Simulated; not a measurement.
# Na3AlAs2: the cost of one run

Method: DFT PBE, scalar-relativistic, plane waves, PAW.

1 further run of the same task is left out (it didn't finish). Runs told in other sessions of the task aren't counted.

## Step 1: Starting point

Symmetry: P-3m1, No. 164, trigonal system. Conventional cell: a = 6.040 Å, b = 6.040 Å, c = 4.955 Å, α = 90.00°, β = 90.00°, γ = 120.00°. Na (site symmetry 2/m) is surrounded by 2 As at 2.27 Å. Around Al (site symmetry -3m) lie 6 As at 3.63 Å and 12 Na at 3.91 Å. As (site symmetry 3m) has 3 Na at 2.27 Å in its first shell of neighbours.

As a file:

```
CELL_PARAMETERS angstrom
6.03950 0.00000 0.00000
-3.01975 5.23036 0.00000
0.00000 0.00000 4.95489
ATOMIC_POSITIONS crystal
Na 0.50000 0.00000 0.00000
Na 0.00000 0.50000 0.00000
Na 0.50000 0.50000 0.00000
Al 0.00000 0.00000 0.50000
As 0.66667 0.33333 0.29300
As 0.33333 0.66667 0.70700
```

This is candidate A: CsAu3S2 type (P-3m1, No. 164).

(A quick probe on a coarse mesh, which set the mesh and smearing, is not shown.)

## Step 3: A loose first relaxation (candidate A)

input.yaml

```yaml
crystal:
  lattice:
    - [6.0395014111, 0.0, 0.0]
    - [-3.0197507055, 5.2303616481, 0.0]
    - [0.0, 0.0, 4.9548878661]
  atoms:
    - { symbol: Na, position: [0.5, 0.0, 0.0] }
    - { symbol: Na, position: [0.0, 0.5, 0.0] }
    - { symbol: Na, position: [0.5, 0.5, 0.0] }
    - { symbol: Al, position: [0.0, 0.0, 0.5] }
    - { symbol: As, position: [0.6666666667, 0.3333333333, 0.293] }
    - { symbol: As, position: [0.3333333333, 0.6666666667, 0.707] }
basis:
  ecutwfc: 420
kpoints:
  mp_grid: { grid: [3, 3, 4] }
hamiltonian:
  xc: pbe
scf:
  occupations: { method: gaussian, width: 0.1 }
  lower_state_search: "off"
output:
  forces: true
  stress: true
  eigenvalues: true
relax:
  adjacent_minimum: "off"
  f_tol: 0.04
  max_steps: 70
  cell: { stress_tol: 0.4 }
```

On the command line:

```sh
$ dft run input.yaml --threads 1 --pin off --max-ram 2560MiB --backend cpu --events-out ev --progress --plain --runs-dir out
```

Q: Estimate wall time and peak memory on 1 thread of Arm Neoverse V1, shared host.

About 39 s, with a peak of 0.41 GiB.
